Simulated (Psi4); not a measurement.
# B2H4F2 (SMILES [BH2-]1[F+][BH2-][F+]1): B2PLYP/cc-pVDZ (density fitting for correlation)

Aim: the vertical singlet–triplet gap of B2H4F2 at B2PLYP/cc-pVDZ (density fitting for correlation), from 2 runs. 

The calculation is run with Psi4 1.11.

## 1. The molecule

B2H4F2 has 8 atoms, charge 0, and is taken as a singlet. SMILES: `[BH2-]1[F+][BH2-][F+]1`. The coordinates come from a PBE0-D4/def2-TZVP relaxation.

Bond lengths: B1–F2 1.538 Å, F2–B3 1.538 Å, B1–F4 1.538 Å, B3–F4 1.538 Å, B1–H5 1.190 Å, B1–H6 1.190 Å, B3–H7 1.190 Å, B3–H8 1.190 Å. Some angles: B1–F2–B3 91.9°, F2–B1–F4 88.1°, F2–B3–F4 88.1°, B1–F4–B3 91.9°, F2–B1–H5 110.0°, F2–B1–H6 110.0°, F4–B1–H5 110.0°, F4–B1–H6 110.0°, F2–B3–H7 110.0°, F2–B3–H8 110.0°.

## 2. The energy at B2PLYP/cc-pVDZ (density fitting for correlation)

b2f2h4.py reads:

```python
import psi4

psi4.set_memory(2200000000)
psi4.set_num_threads(1)
psi4.set_output_file('b2f2h4.out', False)

mol = psi4.geometry("""
0 1
B     -0.488000     0.947300    -0.293800
F      0.637300     0.536000     0.670600
B      0.488000    -0.947200     0.293900
F     -0.636800    -0.535900    -0.671100
H     -0.036000     1.557300    -1.210300
H     -1.440200     1.308400     0.322000
H      1.440200    -1.309100    -0.321600
H      0.035400    -1.556800     1.210300
symmetry c1
no_reorient
no_com
""")

psi4.set_options({
    'basis': 'cc-pVDZ',
    'puream': True,
    'e_convergence': 1e-09,
    'd_convergence': 1e-08,
    'scf_type': 'pk',
    'dft_radial_points': 99,
    'dft_spherical_points': 590,
    'num_frozen_docc': 4,
})

energy_value, wavefunction = psi4.energy("B2PLYP", molecule=mol, return_wfn=True)
print('E =', round(energy_value, 9))
```

Run with:

```sh
python b2f2h4.py
```

b2f2h4.out:

```text
Psi4 1.11 release

   => Loading Basis Set <=

    Name: CC-PVDZ
    Role: ORBITAL
    Keyword: BASIS

         ---------------------------------------------------------
                                   SCF
                              RKS Reference
                        1 Threads,   2098 MiB Core
         ---------------------------------------------------------

  ==> Geometry <==

    Molecular point group: c1
    Full point group: C1

    Geometry (in Angstrom), charge = 0, multiplicity = 1:

       Center              X                  Y                   Z               Mass
    ------------   -----------------  -----------------  -----------------  -----------------
         B           -0.488000000000     0.947300000000    -0.293800000000    11.009305360000
         F            0.637300000000     0.536000000000     0.670600000000    18.998403162730
         B            0.488000000000    -0.947200000000     0.293900000000    11.009305360000
         F           -0.636800000000    -0.535900000000    -0.671100000000    18.998403162730
         H           -0.036000000000     1.557300000000    -1.210300000000     1.007825032230
         H           -1.440200000000     1.308400000000     0.322000000000     1.007825032230
         H            1.440200000000    -1.309100000000    -0.321600000000     1.007825032230
         H            0.035400000000    -1.556800000000     1.210300000000     1.007825032230

  Running in c1 symmetry.

  Rotational constants: A =      0.39585  B =      0.35230  C =      0.20658 [cm^-1]
  Rotational constants: A =  11867.35066  B =  10561.59707  C =   6193.02879 [MHz]
  Nuclear repulsion =  118.500675990828697

  Charge       = 0
  Multiplicity = 1
  Electrons    = 32
  Nalpha       = 16
  Nbeta        = 16

  ==> Algorithm <==

  SCF Algorithm Type is PK.
  DIIS enabled.
  MOM disabled.
  Fractional occupation disabled.
  Guess Type is SAD.
  Energy threshold   = 1.00e-09
  Density threshold  = 1.00e-08
  Integral threshold = 1.00e-12

  ==> Primary Basis <==

  Basis Set: CC-PVDZ
    Blend: CC-PVDZ
    Number of shells: 36
    Number of basis functions: 76
    Number of Cartesian functions: 80
    Spherical Harmonics?: true
    Max angular momentum: 2

  ==> DFT Potential <==

   => LibXC <=

    Version 7.1.2

   => Composite Functional: B2PLYP <=

    B2PLYP Double Hybrid Exchange-Correlation Functional

    Deriv               =              1
    GGA                 =           TRUE
    Meta                =          FALSE

    Exchange Hybrid     =           TRUE
    MP2 Hybrid          =           TRUE

   => Exchange Functionals <=

    0.4700     XC_GGA_X_B88

   => Exact (HF) Exchange <=

    0.5300               HF

   => Correlation Functionals <=

    0.7300     XC_GGA_C_LYP

   => MP2 Correlation <=

    0.2700       MP2

   => LibXC Density Thresholds  <==

    XC_GGA_C_LYP:  1.00E-14
    XC_GGA_X_B88:  1.00E-15

   => Molecular Quadrature <=

    Radial Scheme          =       TREUTLER
    Pruning Scheme         =           NONE
    Nuclear Scheme         =       TREUTLER

    Blocking Scheme        =         OCTREE
    BS radius alpha        =              1
    Pruning alpha          =              1
    Radial Points          =             99
    Spherical Points       =            590
    Total Points           =         443157
    Total Blocks           =           3184
    Max Points             =            256
    Max Functions          =             76
    Weights Tolerance      =       1.00E-15

  ==> Integral Setup <==

  Using in-core PK algorithm.
   Calculation information:
      Number of atoms:                   8
      Number of AO shells:              36
      Number of primitives:            108
      Number of atomic orbitals:        80
      Number of basis functions:        76

      Integral cutoff                 1.00e-12
      Number of threads:                 1

  Performing in-core PK
  Using 8564402 doubles for integral storage.
  We computed 221886 shell quartets total.
  Whereas there are 222111 unique shell quartets.

  ==> DiskJK: Disk-Based J/K Matrices <==

    J tasked:                  Yes
    K tasked:                  Yes
    wK tasked:                  No
    Memory [MiB]:              670
    Schwarz Cutoff:          1E-12

  Cached 100.0% of DFT collocation blocks in 0.882 [GiB].

  Minimum eigenvalue in the overlap matrix is 6.8990613407E-03.
  Reciprocal condition number of the overlap matrix is 1.4258699004E-03.
    Using symmetric orthogonalization.

  ==> Pre-Iterations <==

  SCF Guess: Superposition of Atomic Densities via on-the-fly atomic UHF (no occupation information).

   -------------------------
    Irrep   Nso     Nmo
   -------------------------
     A         76      76
   -------------------------
    Total      76      76
   -------------------------

  ==> Iterations <==

                        Total Energy        Delta E     RMS |[F,P]|

   @RKS iter SAD:  -250.72015570184172   -2.50720e+02   0.00000e+00
   @RKS iter   1:  -251.43428881830843   -7.14133e-01   2.86746e-03 DIIS/ADIIS
   @RKS iter   2:  -251.44699056267294   -1.27017e-02   1.93941e-03 DIIS/ADIIS
   @RKS iter   3:  -251.45307928225375   -6.08872e-03   4.47616e-04 DIIS/ADIIS
   @RKS iter   4:  -251.45346563785202   -3.86356e-04   4.87836e-05 DIIS
   @RKS iter   5:  -251.45347271365193   -7.07580e-06   9.43385e-06 DIIS
   @RKS iter   6:  -251.45347295595661   -2.42305e-07   9.15833e-07 DIIS
   @RKS iter   7:  -251.45347295811820   -2.16158e-09   9.87268e-08 DIIS
   @RKS iter   8:  -251.45347295816154   -4.33431e-11   3.89551e-08 DIIS
   @RKS iter   9:  -251.45347295816393   -2.38742e-12   1.78486e-08 DIIS
   @RKS iter  10:  -251.45347295816461   -6.82121e-13   9.58699e-10 DIIS
  Energy and wave function converged.

  ==> Post-Iterations <==

   Electrons on quadrature grid:
      Ntotal   =   32.0000021809 ; deviation = 2.181e-06

    Orbital Energies [Eh]
    ---------------------

    Doubly Occupied:

       1A    -25.432834     2A    -25.432793     3A     -7.200840
       4A     -7.200804     5A     -1.463898     6A     -1.405560
       7A     -0.731030     8A     -0.721936     9A     -0.653021
      10A     -0.640715    11A     -0.572557    12A     -0.560567
      13A     -0.532913    14A     -0.474192    15A     -0.428088
      16A     -0.389951

    Virtual:

      17A      0.065279    18A      0.126683    19A      0.141396
      20A      0.178361    21A      0.207656    22A      0.212125
      23A      0.252382    24A      0.259442    25A      0.281587
      26A      0.371074    27A      0.385496    28A      0.395242
      29A      0.407179    30A      0.459877    31A      0.511160
      32A      0.601674    33A      0.632054    34A      0.705439
      35A      0.710488    36A      0.712990    37A      0.717250
      38A      0.778964    39A      0.800646    40A      1.018868
      41A      1.127743    42A      1.135882    43A      1.140067
      44A      1.170248    45A      1.270885    46A      1.312039
      47A      1.371730    48A      1.463509    49A      1.486962
      50A      1.548517    51A      1.569939    52A      1.671281
      53A      1.702735    54A      1.731619    55A      1.760620
      56A      1.798429    57A      1.884871    58A      1.963092
      59A      2.011870    60A      2.158660    61A      2.267066
      62A      2.338256    63A      2.450533    64A      2.455923
      65A      2.476932    66A      2.705747    67A      3.654403
      68A      3.761302    69A      3.825259    70A      3.830710
      71A      3.875102    72A      3.882436    73A      3.917968
      74A      3.968620    75A      4.010061    76A      4.035121

    Final Occupation by Irrep:
              A
    DOCC [    16 ]
    NA   [    16 ]
    NB   [    16 ]

  @RKS Final Energy:  -251.45347295816461

   => Energetics <=

    Nuclear Repulsion Energy =            118.5006759908286966
    One-Electron Energy =                -581.6948850498670254
    Two-Electron Energy =                 226.3870916101461717
    DFT Exchange-Correlation Energy =     -14.6463555092724729
    Empirical Dispersion Energy =           0.0000000000000000
    VV10 Nonlocal Energy =                  0.0000000000000000
    Total Energy =                       -251.4534729581646104

Computation Completed

Properties will be evaluated at   0.000000,   0.000000,   0.000000 [a0]

Properties computed using the SCF density matrix

 Multipole Moments:

 ------------------------------------------------------------------------------------
     Multipole            Electronic (a.u.)      Nuclear  (a.u.)        Total (a.u.)
 ------------------------------------------------------------------------------------

 L = 1.  Multiply by 2.5417464519 to convert [e a0] to [Debye]
 Dipole X            :         -0.0073966            0.0073699           -0.0000266
 Dipole Y            :         -0.0020205            0.0022677            0.0002472
 Dipole Z            :          0.0069827           -0.0068030            0.0001797
 Magnitude           :                                                    0.0003068

 ------------------------------------------------------------------------------------

	total time  =         13 seconds =       0.22 minutes

   => Loading Basis Set <=

    Name: (CC-PVDZ AUX)
    Role: RIFIT
    Keyword: DF_BASIS_MP2

	 --------------------------------------------------------
	                          DF-MP2
	      2nd-Order Density-Fitted Moller-Plesset Theory
	              RMP2 Wavefunction,   1 Threads

	 --------------------------------------------------------

   => Auxiliary Basis Set <=

  Basis Set: (CC-PVDZ AUX)
    Blend: CC-PVDZ-RI
    Number of shells: 96
    Number of basis functions: 280
    Number of Cartesian functions: 324
    Spherical Harmonics?: true
    Max angular momentum: 3

	 --------------------------------------------------------
	                 NBF =    76, NAUX =   280
	 --------------------------------------------------------
	   CLASS    FOCC     OCC    AOCC    AVIR     VIR    FVIR
	   PAIRS       4      16      12      60      60       0
	 --------------------------------------------------------

	-----------------------------------------------------------
	 ==================> DF-MP2 Energies <====================
	-----------------------------------------------------------
	 Reference Energy          =    -251.4534729581646104 [Eh]
	 Singles Energy            =      -0.0000000000000000 [Eh]
	 Same-Spin Energy          =      -0.1660037490696029 [Eh]
	 Opposite-Spin Energy      =      -0.5143170305614777 [Eh]
	 Correlation Energy        =      -0.6803207796310806 [Eh]
	 Total Energy              =    -252.1337937377956848 [Eh]
	-----------------------------------------------------------
	 ================> DF-SCS-MP2 Energies <==================
	-----------------------------------------------------------
	 SCS Same-Spin Scale       =       0.3333333333333333 [-]
	 SCS Opposite-Spin Scale   =       1.2000000000000000 [-]
	 SCS Same-Spin Energy      =      -0.0553345830232010 [Eh]
	 SCS Opposite-Spin Energy  =      -0.6171804366737732 [Eh]
	 SCS Correlation Energy    =      -0.6725150196969741 [Eh]
	 SCS Total Energy          =    -252.1259879778615982 [Eh]
	-----------------------------------------------------------

    B2PLYP Energy Summary
    ---------------------
    DFT Reference Energy                  =  -251.4534729581646104
    Scaled MP2 Correlation                =    -0.1836866105003918
    @Final double-hybrid DFT total energy =  -251.6371595686649982

	total time  =          1 seconds =       0.02 minutes
```

Standard output:

```text
E = -251.637159569
```

Run time: 15 s. Hardware: 1 thread of AMD EPYC 7R43 (Zen 3), shared host; peak memory 1.2 GiB.

(Continued in part 2 of 2.)
